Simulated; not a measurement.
# C6H5Cu: the cost of one run

Program: an electronic-structure code, Gaussian basis. Level of theory: the settings change from run to run. These are calculated values, not measurements.

### Step 1. The geometry

An earlier PBE0-D4/def2-TZVP relaxation fixed the geometry.

SMILES `[Cu][c]1ccccc1`, 12 atoms, charge 0, spin multiplicity 1.

Atoms are counted from 1 here; the program's logs count them from 0.

Bond lengths: Cu1–C2 1.885 Å, C2–C3 1.396 Å, C2–C7 1.396 Å, C3–C4 1.389 Å, C3–H8 1.085 Å, C4–C5 1.386 Å, C4–H9 1.085 Å, C5–C6 1.386 Å, C5–H10 1.084 Å, C6–C7 1.389 Å, C6–H11 1.085 Å, C7–H12 1.085 Å. Angles: Cu1–C2–C3 121.0°, Cu1–C2–C7 121.0°, C3–C2–C7 118.0°, C2–C3–C4 121.0°, C2–C3–H8 120.4°, C4–C3–H8 118.5°, C3–C4–C5 120.2°, C3–C4–H9 119.7°, C5–C4–H9 120.1°, C4–C5–C6 119.5°, C4–C5–H10 120.3°, C6–C5–H10 120.3°, C5–C6–C7 120.2°, C5–C6–H11 120.1°, C7–C6–H11 119.7°, C2–C7–C6 121.0°, C2–C7–H12 120.4°, C6–C7–H12 118.5°.

### Step 2. B2PLYP/def2-SVPD

The input, in.yaml:

```yaml
crystal:
  periodic: [false, false, false]
  atoms:
    - {symbol: Cu, position_ang: [-0.828391, -3.067373, -0.602321]}
    - {symbol: C, position_ang: [-0.341429, -1.280794, -0.249314]}
    - {symbol: C, position_ang: [-0.633052, -0.685563, 0.979434]}
    - {symbol: C, position_ang: [-0.274465, 0.631113, 1.240200]}
    - {symbol: C, position_ang: [0.383611, 1.379314, 0.276268]}
    - {symbol: C, position_ang: [0.680755, 0.803358, -0.949299]}
    - {symbol: C, position_ang: [0.321622, -0.513414, -1.208824]}
    - {symbol: H, position_ang: [-1.146958, -1.245525, 1.753277]}
    - {symbol: H, position_ang: [-0.511663, 1.072605, 2.202616]}
    - {symbol: H, position_ang: [0.663724, 2.406974, 0.479318]}
    - {symbol: H, position_ang: [1.195492, 1.380453, -1.710501]}
    - {symbol: H, position_ang: [0.567656, -0.936348, -2.176854]}
basis:
  gaussian: {orbitals: def2-SVPD}
hamiltonian: {xc: {name: B2PLYP}}
output: {forces: true}
```

Launch:

```bash
> dft run in.yaml --threads 2 --pin off --events-out ev --progress --plain --max-ram 32768MiB --backend cpu
```

Q: Estimate wall time and peak memory on 2 threads of AMD EPYC 7R13, shared host.

About 28 s, with a peak of 0.82 GiB.
